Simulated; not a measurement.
# Yb2Ti: one candidate of a structure search

Where does this trial cell of Yb2Ti go when cell and atoms are let free?

Computed with an electronic-structure code (DFT PBE, scalar-relativistic, plane waves, PAW, unless a step's input says otherwise).

**1. The starting structure**

Symmetry: P6/mmm, No. 191, hexagonal system. Conventional cell: a = 4.012 Å, b = 4.012 Å, c = 3.999 Å, α = 90.00°, β = 90.00°, γ = 120.00°. Yb (site symmetry -6m2) is surrounded by 3 Yb at 2.32 Å. Around Ti (site symmetry 6/mmm) lie 12 Yb at 3.06 Å.

Structure file:

```cif
data_structure
_symmetry_space_group_name_H-M 'P6/mmm'
_symmetry_Int_Tables_number 191
_cell_length_a 4.0118
_cell_length_b 4.0118
_cell_length_c 3.9987
_cell_angle_alpha 90.000
_cell_angle_beta 90.000
_cell_angle_gamma 120.000
_cell_volume 55.74
loop_
_atom_site_label
_atom_site_type_symbol
_atom_site_symmetry_multiplicity
_atom_site_Wyckoff_symbol
_atom_site_fract_x
_atom_site_fract_y
_atom_site_fract_z
_atom_site_occupancy
Yb1 Yb 2 d 0.33333 0.66667 0.50000 1
Ti1 Ti 1 a 0.00000 0.00000 0.00000 1
```

Recipe of the guess: species swapped into a database cell of FeB2 (P6/mmm, No. 191), with Ti on the Fe sites and Yb on the B sites. Its size is a rough estimate.

**2. Probe: one point on a coarse mesh**

File input.yaml:

```yaml
crystal:
  lattice:
    - [4.01183582, 0.0, 0.0]
    - [-2.00591791, 3.47435173, 0.0]
    - [0.0, 0.0, 3.99866075]
  atoms:
    - { symbol: Yb, position: [0.33333333, 0.66666667, 0.5] }
    - { symbol: Yb, position: [0.66666667, 0.33333333, 0.5] }
    - { symbol: Ti, position: [0.0, 0.0, 0.0] }
basis:
  ecutwfc: 420
kpoints:
  mp_grid: { grid: [6, 6, 4] }
hamiltonian:
  xc: pbe
scf:
  occupations: { method: gaussian, width: 0.1 }
  lower_state_search: "off"
output:
  forces: true
  stress: true
  eigenvalues: true
```

On the command line:

```sh
$ dft run input.yaml --threads 1 --pin off --max-ram 2560MiB --backend cpu --events-out ev --progress --plain --runs-dir out
```

Output, cut to the lines that bear on the results:

```text
[...]
SCF converged after 8 iterations
Free energy (F): -30084.119038 eV
[...]
E sigma→0 (E₀):  -30084.109629 eV
Entropy (-TS):   -0.018818 eV (-6.273 meV/atom)
Fermi energy:    18.093552 eV
[...]
--- Forces (eV/Å), atoms counted from 1 ---
  atom   1  Yb    -0.00000000    -0.00000000     0.00000000
  atom   2  Yb     0.00000000     0.00000000     0.00000000
  atom   3  Ti     0.00000000     0.00000000     0.00000000
[...]
--- Stress (GPa, compression-positive) ---
       43.095265       0.000000       0.000000
        0.000000      43.095265       0.000000
        0.000000       0.000000      -0.501095
  P = ⅓ Tr σ = 28.5631 GPa (285.631 kbar)
--- Band table (eV; the first three rows and the last of 21) ---
[...]
```

Wall time 3.5 s (1 thread of Intel Xeon Platinum 8259CL at 2.50GHz (Skylake/Cascade Lake), shared host); peak memory 0.38 GiB.

The probe gives pressure 28.6 GPa, largest force 0.00 eV/Å, gap on this mesh none (metal). A guess like this is first relaxed loosely on the coarse mesh.

**3. Coarse relaxation**

Edit input.yaml of step 2 so:

```diff
@@ -22 +22,6 @@
   eigenvalues: true
+relax:
+  adjacent_minimum: "off"
+  f_tol: 0.04
+  max_steps: 70
+  cell: { stress_tol: 0.4 }
```

On the command line:

```sh
$ dft run input.yaml --threads 1 --pin off --max-ram 2560MiB --backend cpu --events-out ev --progress --plain --runs-dir out
```

Output:

```text
Warning: RAYON_NUM_THREADS=1 ignored (pool sized by the plan → 1); use --threads N
Engine: dft, x86_64-unknown-linux-gnu
Pseudopotentials: kind: paw
Pseudopotential: Yb, paw, valence charge 24, recommended cutoff 420 eV (normal), Yb.paw
Pseudopotential: Ti, paw, valence charge 12, recommended cutoff 420 eV (normal), Ti.paw
Functional definition: PBE
  parameter kappa = 0.804
  parameter beta = 0.06672455060314922
  exchange = pbe_x(kappa = kappa, mu = beta*pi^2/3)
  correlation = pbe_c(beta = beta)
Crystal: 3 atoms, lattice volume = 55.735 Å³
Basis set: ecut = 420 eV, 1081 PW (Γ), exchange–correlation on 54×54×54 points (8 copies of the dense FFT grid, shifted against one another)
Bands: 36, of which v1, the nominal top of the filled ones, is band 30 counted from 1 (29 counted from 0)
Symmetry: 24 space group operations
Space group: P6/mmm (ITA 191), of the structure as read, at distance tolerance 3.8e-5 Å
k-points: 21 of 144
Non-local potential: Yb, projectors of the file, l = 0: 3, l = 1: 2, l = 2: 2, l = 3: 3
Non-local potential: Ti, projectors of the file, l = 0: 3, l = 1: 2, l = 2: 3, l = 3: 1
PAW form: soft (Blöchl's): semilocal exchange-correlation on the pseudo side does not see the compensation charge
PAW one-centre angular grid: Yb, 590 points (default); XC on 64 Gauss nodes
PAW one-centre angular grid: Ti, 590 points (default); XC on 64 Gauss nodes
Initial density: superposition of atomic densities (neutral atoms: chi_scale 0, normalization atom), corrected by the library's trained network
Initial wavefunctions: pseudopotential atomic-orbital guess
Functional: x = pbe(κ = 0.804, μ = 0.2195149727645171), c = pbe(β = 0.06672455060314922)
SCF iter   1: F=—  HF=-30084.165485 eV  |F-HF|=—  |Δ(HF+E_count)|=         —  Δρ=2.73e-2  dr2=2.87e-1  ethr=1.77e-3  ⟨swp⟩=8.0  Hψ=4204  notcnv=0
preconditioner: auto → Kerker (q_TF=auto, 2.762 Å⁻¹)  [metal: Δε(μ)=0.039 eV  Ē_g=11.447 eV  σ=0.100 eV  W_gap=0.22  n_scr=20 (ndim 8)  ℏωp=36.6 eV  f_vac=0.000  D(μ)=3.68/eV (n_scr^D=28)]
SCF iter   2: F=—  HF=-30084.126717 eV  |F-HF|=—  |Δ(HF+E_count)|=   3.88e-2  Δρ=1.14e-2  dr2=6.09e-2  ethr=4.79e-4  ⟨swp⟩=3.0  Hψ=1527  notcnv=0  defer=14
SCF iter   3: F=—  HF=-30084.120898 eV  |F-HF|=—  |Δ(HF+E_count)|=   5.82e-3  Δρ=4.13e-3  dr2=1.12e-2  ethr=1.02e-4  ⟨swp⟩=2.3  Hψ=1230  notcnv=0  defer=14
SCF iter   4: F=—  HF=-30084.119045 eV  |F-HF|=—  |Δ(HF+E_count)|=   1.85e-3  Δρ=6.55e-4  dr2=3.41e-4  ethr=1.87e-5  ⟨swp⟩=2.5  Hψ=1357  notcnv=0  defer=14
SCF iter   5: F=—  HF=-30084.119223 eV  |F-HF|=—  |Δ(HF+E_count)|=   1.78e-4  Δρ=3.24e-4  dr2=1.17e-4  ethr=5.69e-7  ⟨swp⟩=3.6  Hψ=1848  notcnv=0  defer=14
SCF iter   6: F=—  HF=-30084.119176 eV  |F-HF|=—  |Δ(HF+E_count)|=   4.67e-5  Δρ=9.43e-5  dr2=6.06e-6  ethr=1.95e-7  ⟨swp⟩=2.6  Hψ=1314  notcnv=0  defer=14
SCF iter   7: F=—  HF=-30084.119039 eV  |F-HF|=—  |Δ(HF+E_count)|=   1.38e-4  Δρ=3.50e-5  dr2=7.11e-7  ethr=1.01e-8  ⟨swp⟩=4.1  Hψ=1969  notcnv=0  defer=14
SCF iter   8: F=-30084.119038 eV  HF=-30084.119038 eV  |F-HF|=1.04e-8  |Δ(HF+E_count)|=   3.42e-7  Δρ=1.05e-5  dr2=4.66e-8  ethr=1.67e-10  ⟨swp⟩=17.7  Hψ=7530  notcnv=0
SCF 1 converged in 8 iterations: F = -30084.119038 eV  dr2 = 4.66e-8
relax step   1: F+E_penalty+E_count = -30084.11903848 eV  Δ(F+E_penalty+E_count) = +0.000e0 eV  max|allowed force component| = 1.272e-17 eV/Å  Δτ_max = 0.0000 Å  P = +28.563 GPa  Ω = 55.735 Å³  (8 SCF iters, dr2 threshold 1.00e-7 eV, accepted)
Crystal: 3 atoms, lattice volume = 61.097 Å³
Basis set: ecut = 420 eV, 1183 PW (Γ), exchange–correlation on 54×54×54 points (8 copies of the dense FFT grid, shifted against one another)
Initial density: handed on by an earlier stage of this run
Initial wavefunctions: those handed on with the density
iter 1 solved again at ethr=1.04e-3 eV; its pass at ethr=3.10e-3 eV (dr2=6.25e-1 eV) is discarded
SCF iter   1: F=—  HF=-30085.484421 eV  |F-HF|=—  |Δ(HF+E_count)|=         —  Δρ=3.70e-2  dr2=6.14e-1  ethr=1.04e-3  ⟨swp⟩=1.8  Hψ=5249  notcnv=0
preconditioner: auto → Kerker (q_TF=auto, 2.720 Å⁻¹)  [metal: Δε(μ)=0.012 eV  Ē_g=11.354 eV  σ=0.100 eV  W_gap=0.07  n_scr=20 (ndim 8)  ℏωp=34.9 eV  f_vac=0.000  D(μ)=3.72/eV (n_scr^D=28)]
SCF iter   2: F=—  HF=-30085.379223 eV  |F-HF|=—  |Δ(HF+E_count)|=   1.05e-1  Δρ=1.03e-2  dr2=8.42e-2  ethr=1.02e-3  ⟨swp⟩=3.0  Hψ=1398  notcnv=0
SCF iter   3: F=—  HF=-30085.366702 eV  |F-HF|=—  |Δ(HF+E_count)|=   1.25e-2  Δρ=3.20e-3  dr2=1.35e-2  ethr=1.40e-4  ⟨swp⟩=2.1  Hψ=1239  notcnv=0
SCF iter   4: F=—  HF=-30085.365070 eV  |F-HF|=—  |Δ(HF+E_count)|=   1.63e-3  Δρ=1.27e-3  dr2=1.74e-3  ethr=2.25e-5  ⟨swp⟩=2.5  Hψ=1379  notcnv=0
SCF iter   5: F=—  HF=-30085.365106 eV  |F-HF|=—  |Δ(HF+E_count)|=   3.65e-5  Δρ=8.47e-4  dr2=3.91e-4  ethr=2.90e-6  ⟨swp⟩=2.3  Hψ=1382  notcnv=0
SCF iter   6: F=—  HF=-30085.365085 eV  |F-HF|=—  |Δ(HF+E_count)|=   2.13e-5  Δρ=2.85e-4  dr2=2.94e-5  ethr=6.51e-7  ⟨swp⟩=2.9  Hψ=1542  notcnv=0
SCF iter   7: F=—  HF=-30085.364888 eV  |F-HF|=—  |Δ(HF+E_count)|=   1.96e-4  Δρ=6.74e-5  dr2=3.51e-6  ethr=4.91e-8  ⟨swp⟩=2.7  Hψ=1418  notcnv=0
SCF iter   8: F=—  HF=-30085.364888 eV  |F-HF|=—  |Δ(HF+E_count)|=   3.74e-7  Δρ=2.27e-5  dr2=3.72e-7  ethr=5.85e-9  ⟨swp⟩=2.0  Hψ=1160  notcnv=0
SCF iter   9: F=-30085.364888 eV  HF=-30085.364888 eV  |F-HF|=3.71e-9  |Δ(HF+E_count)|=   3.88e-8  Δρ=3.70e-6  dr2=9.02e-9  ethr=5.00e-10  ⟨swp⟩=10.8  Hψ=4678  notcnv=0
SCF 2 converged in 9 iterations: F = -30085.364888 eV  dr2 = 9.02e-9
relax step   2: F+E_penalty+E_count = -30085.36488807 eV  Δ(F+E_penalty+E_count) = -1.246e0 eV  max|allowed force component| = 4.934e-17 eV/Å  Δτ_max = 0.0000 Å  P = +16.612 GPa  Ω = 61.097 Å³  energy of the carried Pulay correction = -1.686e-3 eV  (9 SCF iters, dr2 threshold 3.00e-7 eV, accepted)
Crystal: 3 atoms, lattice volume = 64.921 Å³
Basis set: ecut = 420 eV, 1291 PW (Γ), exchange–correlation on 54×54×54 points (8 copies of the dense FFT grid, shifted against one another)
iter 1 solved again at ethr=4.68e-4 eV; its pass at ethr=3.10e-3 eV (dr2=2.81e-1 eV) is discarded
SCF iter   1: F=—  HF=-30086.383007 eV  |F-HF|=—  |Δ(HF+E_count)|=         —  Δρ=2.48e-2  dr2=2.93e-1  ethr=4.68e-4  ⟨swp⟩=2.0  Hψ=5726  notcnv=0
preconditioner: auto → Kerker (q_TF=auto, 2.693 Å⁻¹)  [metal: Δε(μ)=0.060 eV  Ē_g=11.160 eV  σ=0.100 eV  W_gap=0.33  n_scr=20 (ndim 8)  ℏωp=33.9 eV  f_vac=0.000  D(μ)=4.69/eV (n_scr^D=46)]
SCF iter   2: F=—  HF=-30086.333921 eV  |F-HF|=—  |Δ(HF+E_count)|=   4.91e-2  Δρ=8.44e-3  dr2=5.14e-2  ethr=4.68e-4  ⟨swp⟩=3.0  Hψ=1311  notcnv=0
SCF iter   3: F=—  HF=-30086.328354 eV  |F-HF|=—  |Δ(HF+E_count)|=   5.57e-3  Δρ=2.29e-3  dr2=5.53e-3  ethr=8.56e-5  ⟨swp⟩=2.7  Hψ=1440  notcnv=0
SCF iter   4: F=—  HF=-30086.327814 eV  |F-HF|=—  |Δ(HF+E_count)|=   5.39e-4  Δρ=1.00e-3  dr2=1.18e-3  ethr=9.21e-6  ⟨swp⟩=2.2  Hψ=1390  notcnv=0
SCF iter   5: F=—  HF=-30086.327840 eV  |F-HF|=—  |Δ(HF+E_count)|=   2.55e-5  Δρ=1.45e-3  dr2=1.02e-3  ethr=1.97e-6  ⟨swp⟩=3.0  Hψ=1854  notcnv=0
SCF iter   6: F=—  HF=-30086.327711 eV  |F-HF|=—  |Δ(HF+E_count)|=   1.29e-4  Δρ=6.64e-4  dr2=2.15e-4  ethr=1.70e-6  ⟨swp⟩=1.9  Hψ=974  notcnv=0
SCF iter   7: F=—  HF=-30086.327664 eV  |F-HF|=—  |Δ(HF+E_count)|=   4.70e-5  Δρ=7.75e-5  dr2=3.42e-6  ethr=3.58e-7  ⟨swp⟩=3.2  Hψ=1640  notcnv=0
SCF iter   8: F=—  HF=-30086.327434 eV  |F-HF|=—  |Δ(HF+E_count)|=   2.30e-4  Δρ=7.49e-5  dr2=3.24e-6  ethr=5.70e-9  ⟨swp⟩=3.0  Hψ=1968  notcnv=0
SCF iter   9: F=—  HF=-30086.327434 eV  |F-HF|=—  |Δ(HF+E_count)|=   1.97e-9  Δρ=7.66e-5  dr2=2.88e-6  ethr=5.39e-9  ⟨swp⟩=1.4  Hψ=882  notcnv=0
SCF iter  10: F=—  HF=-30086.327434 eV  |F-HF|=—  |Δ(HF+E_count)|=   3.86e-7  Δρ=3.03e-5  dr2=4.47e-7  ethr=4.80e-9  ⟨swp⟩=1.9  Hψ=1138  notcnv=0
SCF iter  11: F=-30086.327434 eV  HF=-30086.327434 eV  |F-HF|=1.25e-9  |Δ(HF+E_count)|=   3.18e-8  Δρ=2.57e-6  dr2=2.58e-9  ethr=5.00e-10  ⟨swp⟩=9.5  Hψ=4543  notcnv=0
SCF 3 converged in 11 iterations: F = -30086.327434 eV  dr2 = 2.58e-9
relax step   3: F+E_penalty+E_count = -30086.32743365 eV  Δ(F+E_penalty+E_count) = -9.625e-1 eV  max|allowed force component| = 1.419e-16 eV/Å  Δτ_max = 0.0000 Å  P = +10.594 GPa  Ω = 64.921 Å³  energy of the carried Pulay correction = -2.886e-3 eV  (11 SCF iters, dr2 threshold 3.00e-7 eV, accepted)
[... from here on, the SCF cycles and remarks between the steps are left out ...]
relax step   4: F+E_penalty+E_count = -30087.14785674 eV  Δ(F+E_penalty+E_count) = -8.204e-1 eV  max|allowed force component| = 1.419e-16 eV/Å  Δτ_max = 0.0000 Å  P = +6.326 GPa  Ω = 67.600 Å³  energy of the carried Pulay correction = -3.767e-3 eV  (9 SCF iters, dr2 threshold 3.00e-7 eV, accepted)
relax step   5: F+E_penalty+E_count = -30087.69553125 eV  Δ(F+E_penalty+E_count) = -5.477e-1 eV  max|allowed force component| = 9.252e-17 eV/Å  Δτ_max = 0.0000 Å  P = +3.615 GPa  Ω = 68.755 Å³  energy of the carried Pulay correction = -4.238e-3 eV  (8 SCF iters, dr2 threshold 3.00e-7 eV, accepted)
relax step   6: F+E_penalty+E_count = -30087.95472261 eV  Δ(F+E_penalty+E_count) = -2.592e-1 eV  max|allowed force component| = 4.626e-17 eV/Å  Δτ_max = 0.0000 Å  P = +1.302 GPa  Ω = 68.957 Å³  energy of the carried Pulay correction = -4.455e-3 eV  (7 SCF iters, dr2 threshold 3.00e-7 eV, accepted)
relax step   7: F+E_penalty+E_count = -30087.95948141 eV  Δ(F+E_penalty+E_count) = -4.759e-3 eV  max|allowed force component| = 1.927e-17 eV/Å  Δτ_max = 0.0000 Å  P = -2.127 GPa  Ω = 71.344 Å³  energy of the carried Pulay correction = -5.077e-3 eV  (8 SCF iters, dr2 threshold 3.00e-7 eV, accepted)
relax step   8: F+E_penalty+E_count = -30087.97761656 eV  Δ(F+E_penalty+E_count) = -1.814e-2 eV  max|allowed force component| = 9.252e-18 eV/Å  Δτ_max = 0.0000 Å  P = +0.078 GPa  Ω = 69.096 Å³  energy of the carried Pulay correction = -4.552e-3 eV  (8 SCF iters, dr2 threshold 3.00e-7 eV, accepted)
relax step   9: F+E_penalty+E_count = -30088.23322042 eV  Δ(F+E_penalty+E_count) = -2.556e-1 eV  max|allowed force component| = 1.927e-17 eV/Å  Δτ_max = 0.0000 Å  P = +5.322 GPa  Ω = 69.096 Å³  stress off target by 7.70e0 GPa  SCF on the basis re-selected at this cell (its energy is not comparable with the rows above)  (9 SCF iters)
relax step  10: F+E_penalty+E_count = -30088.36909939 eV  Δ(F+E_penalty+E_count) = -1.359e-1 eV  max|allowed force component| = 5.710e-18 eV/Å  Δτ_max = 0.0000 Å  P = +2.912 GPa  Ω = 72.290 Å³  energy of the carried Pulay correction = -6.332e-4 eV  (9 SCF iters, dr2 threshold 3.00e-7 eV, accepted)
relax step  11: F+E_penalty+E_count = -30088.43937636 eV  Δ(F+E_penalty+E_count) = -7.028e-2 eV  max|allowed force component| = 3.855e-18 eV/Å  Δτ_max = 0.0000 Å  P = +0.459 GPa  Ω = 76.386 Å³  energy of the carried Pulay correction = -1.804e-3 eV  (9 SCF iters, dr2 threshold 3.00e-7 eV, accepted)
relax step  12: F+E_penalty+E_count = -30088.44306760 eV  Δ(F+E_penalty+E_count) = -3.691e-3 eV  max|allowed force component| = 4.626e-18 eV/Å  Δτ_max = 0.0000 Å  P = +0.028 GPa  Ω = 77.211 Å³  energy of the carried Pulay correction = -2.102e-3 eV  (7 SCF iters, dr2 threshold 3.00e-7 eV, accepted)
iter 1 solved again at ethr=2.37e-8 eV; its pass at ethr=3.10e-3 eV (dr2=1.42e-5 eV) is discarded
SCF iter   1: F=—  HF=-30088.444902 eV  |F-HF|=—  |Δ(HF+E_count)|=         —  Δρ=2.72e-4  dr2=3.81e-6  ethr=2.37e-8  ⟨swp⟩=4.9  Hψ=5857  notcnv=0
preconditioner: auto → Kerker (q_TF=auto, 2.616 Å⁻¹)  [metal: Δε(μ)=0.018 eV  Ē_g=7.784 eV  σ=0.100 eV  W_gap=0.10  n_scr=26 (ndim 8)  ℏωp=29.3 eV  f_vac=0.000  D(μ)=9.08/eV (n_scr^D=124)]
SCF iter   2: F=—  HF=-30088.445014 eV  |F-HF|=—  |Δ(HF+E_count)|=   1.12e-4  Δρ=1.40e-4  dr2=1.83e-6  ethr=6.36e-9  ⟨swp⟩=2.8  Hψ=1381  notcnv=0
SCF iter   3: F=—  HF=-30088.445049 eV  |F-HF|=—  |Δ(HF+E_count)|=   3.48e-5  Δρ=3.10e-5  dr2=7.59e-7  ethr=3.05e-9  ⟨swp⟩=2.0  Hψ=1372  notcnv=0
SCF iter   4: F=—  HF=-30088.445050 eV  |F-HF|=—  |Δ(HF+E_count)|=   3.78e-7  Δρ=5.78e-6  dr2=2.35e-8  ethr=1.26e-9  ⟨swp⟩=2.0  Hψ=1136  notcnv=0
iter 5 did not close the SCF: its close was put off for the readings that it lacked (scf_convergence_deferred on its scf_iter line)
SCF iter   5: F=-30088.445050 eV  HF=-30088.445050 eV  |F-HF|=7.28e-10  |Δ(HF+E_count)|=   1.96e-8  Δρ=1.51e-6  dr2=6.24e-10  ethr=3.91e-11  ⟨swp⟩=2.3  Hψ=1392  notcnv=0
SCF iter   6: F=-30088.445050 eV  HF=-30088.445050 eV  |F-HF|=1.89e-10  |Δ(HF+E_count)|=  2.04e-10  Δρ=5.36e-7  dr2=2.39e-10  ethr=1.04e-12  ⟨swp⟩=4.6  Hψ=3813  notcnv=0
SCF 13 converged in 6 iterations: F = -30088.445050 eV  dr2 = 2.39e-10
relax step  13: F+E_penalty+E_count = -30088.44504963 eV  Δ(F+E_penalty+E_count) = -1.982e-3 eV  max|allowed force component| = 3.469e-18 eV/Å  Δτ_max = 0.0000 Å  P = +0.034 GPa  Ω = 77.211 Å³  stress off target by 8.85e-2 GPa  SCF on the basis re-selected at this cell (its energy is not comparable with the rows above)  (6 SCF iters)
basis re-selected at this cell: Δ(F+E_penalty+E_count) = -1.982e-3 eV, ΔP = +0.006 GPa vs the last step (what re-selecting the basis moved, of the pressure what is left beyond the Pulay correction that the steps carried, after the strain that the cell walked since its last selection, with what the two solves' SCF thresholds leave and, on support functions, any second-order correction that the steps lacked; it is no measure of the basis error at this ecutwfc). This SCF's stress stands 8.85e-2 GPa from its target on what of the cell is left free (relax.cell.stress_tol is 4.00e-1 GPa) and its largest allowed force component is 3.47e-18 eV/Å (relax.f_tol is 4.00e-2 eV/Å): within both
SCF converged after 6 iterations
Free energy (F): -30088.445050 eV
Harris-Foulkes:  -30088.445050 eV  (|F-HF|=1.89e-10)
Internal energy: -30088.399662 eV  (E = F + TS)
E sigma→0 (E₀):  -30088.422356 eV
Entropy (-TS):   -0.045387 eV (-15.129 meV/atom)
Fermi energy:    12.903418 eV
--- Per-component energies (eV) ---
  E_band       = -58.843964
  E_kinetic    = 991.312945
  E_local      = -12852.142932  (includes V_loc(G=0)·N_el)
  E_nonlocal   = 1087.574910
  E_hartree    = 5583.624372
  E_xc         = -428.067079
  E_vxc        = -533.865310  (∫ρ·V_xc dr)
  E_paw        = -15743.623123  (= ΣΔE_a)
  E_vpaw       = 81.028364  (= ΣTr[D̂ρ^β])
  E_aug_tail   = 0.000130  (compensation charges beyond the density's cutoff)
  E_ewald      = -8727.078885
  E_smearing   = -0.045387  (= −TS)
  E_closure    = -0.000000  (closes the sum)
  Σ components = -30088.445050   (vs F -30088.445050, Δ=0.00e0)
--- Forces (eV/Å), atoms counted from 1 ---
  atom   1  Yb     0.00000000    -0.00000000     0.00000000
  atom   2  Yb     0.00000000     0.00000000     0.00000000
  atom   3  Ti    -0.00000000    -0.00000000     0.00000000
  max |Σ_I F_I| component: 8.41e-30 eV/Å
--- Stress (GPa, compression-positive) ---
        0.088459       0.000000       0.000000
        0.000000       0.088459       0.000000
        0.000000       0.000000      -0.075144
  P = ⅓ Tr σ = 0.0339 GPa (0.339 kbar)
--- Band table (eV; the first three rows and the last of 21) ---
  k-point 0: bands = ["-44.2534", "-38.5915", "-38.4978", "-20.5074", "-20.5074", "-20.3669", "-11.2265", "-11.2265", "-10.5817", "-10.5817", "-10.5522", "-10.4109", "7.4521", "11.8067", "12.2178", "12.2178", "12.2290", "12.2763", "12.3546", "12.3546", "12.3933", "12.3962", "12.3962", "12.4088", "12.4088", "12.4257", "12.4521", "12.4961", "12.9699", "12.9699", "13.0274", "13.0274", "13.8362", "14.4707", "14.4707", "14.5079"]
  k-point 1: bands = ["-44.2463", "-38.5690", "-38.4763", "-20.4992", "-20.4992", "-20.4435", "-11.1735", "-11.1735", "-10.9639", "-10.7824", "-10.5435", "-10.5435", "8.6940", "12.1137", "12.1137", "12.1815", "12.2378", "12.2953", "12.3327", "12.3327", "12.3683", "12.3683", "12.3707", "12.3707", "12.3817", "12.4337", "12.4529", "12.6096", "12.6096", "12.6810", "12.6810", "12.7643", "15.0196", "15.0196", "15.5037", "15.7770"]
  k-point 2: bands = ["-44.2392", "-38.5463", "-38.4546", "-20.5193", "-20.4909", "-20.4909", "-11.3469", "-11.1316", "-11.1198", "-11.1198", "-10.5050", "-10.5050", "10.9949", "11.8034", "11.8034", "11.8236", "12.1369", "12.1369", "12.2160", "12.2465", "12.2982", "12.2982", "12.3411", "12.4072", "12.4072", "12.4367", "12.4412", "12.4412", "12.4537", "12.4555", "12.5557", "12.5557", "15.2183", "15.2183", "15.6793", "15.6793"]
  k-point 20: bands = ["-44.2392", "-38.5006", "-38.5006", "-20.5199", "-20.4914", "-20.4914", "-11.2389", "-11.2389", "-11.2006", "-10.8188", "-10.8188", "-10.4147", "11.0753", "11.9726", "11.9726", "12.1873", "12.1873", "12.2471", "12.3138", "12.3138", "12.3408", "12.3408", "12.3524", "12.3524", "12.3544", "12.4311", "12.4877", "12.5888", "12.5888", "12.9188", "12.9188", "13.0052", "13.7244", "13.7244", "15.1559", "15.1559"]
--- Relaxed structure (11 steps of the walk, 11 accepted, 2 SCFs on fresh bases) ---
  F+E_penalty+E_count = -30088.44504963 eV   max|allowed force component| = 3.469e-18 eV/Å   (the final SCF, on the basis selected at the relaxed cell)
  cell:  # Å, volume = 77.2111 Å³
    - [5.314990745351104, -2.5621358159573312e-33, 0.0]
    - [-2.657495372675552, 4.602917006353244, 0.0]
    - [0.0, 0.0, 3.1560500918522987]
  atoms:
    - { symbol: Yb, position: [0.3333333333333332, 0.6666666666666664, 0.49999999999999994] }
    - { symbol: Yb, position: [0.6666666666666665, 0.3333333333333332, 0.49999999999999994] }
    - { symbol: Ti, position: [-2.9344032045534174e-35, -1.3473246480847238e-36, 0.0] }
```

Run time: 55 s. Hardware: 1 thread of Intel Xeon Platinum 8259CL at 2.50GHz (Skylake/Cascade Lake), shared host; peak memory 0.43 GiB.

Relaxation path:

| step | E - E(step 1) (eV/cell) | largest force component (eV/Å) | pressure (GPa) | volume (Å³) |
| --- | --- | --- | --- | --- |
| 1 | 0.0000 | 0.0000 | 28.56 | 55.74 |
| 2 | -1.2458 | 0.0000 | 16.61 | 61.10 |
| 3 | -2.2084 | 0.0000 | 10.59 | 64.92 |
| 4 | -3.0288 | 0.0000 | 6.33 | 67.60 |
| 5 | -3.5765 | 0.0000 | 3.62 | 68.75 |
| 6 | -3.8357 | 0.0000 | 1.30 | 68.96 |
| 7 | -3.8404 | 0.0000 | -2.13 | 71.34 |
| 8 | -3.8586 | 0.0000 | 0.08 | 69.10 |
| 9 | -4.1142 | 0.0000 | 5.32 | 69.10 |
| 10 | -4.2501 | 0.0000 | 2.91 | 72.29 |
| 11 | -4.3203 | 0.0000 | 0.46 | 76.39 |
| 12 | -4.3240 | 0.0000 | 0.03 | 77.21 |
| 13 | -4.3260 | 0.0000 | 0.03 | 77.21 |

Step 1 is the start. Steps 9, 13 each repeat the geometry before them on a plane-wave basis chosen anew, so the energy can jump there without any move.

|  | before | after | change |
| --- | --- | --- | --- |
| a (Å) | 4.012 | 5.315 | +32.5 % |
| b (Å) | 4.012 | 5.315 | +32.5 % |
| c (Å) | 3.999 | 3.156 | -21.1 % |
| volume (Å³/atom) | 18.58 | 25.74 | +38.5 % |
| shortest distance (Å) | 2.316 | 3.069 | +32.5 % |
| space group (0.01 Å) | P6/mmm | P6/mmm | same |

Forces and stress were held to the start's 24 operations: a distortion of lower symmetry was not tested.

[end of part 1 of 2]
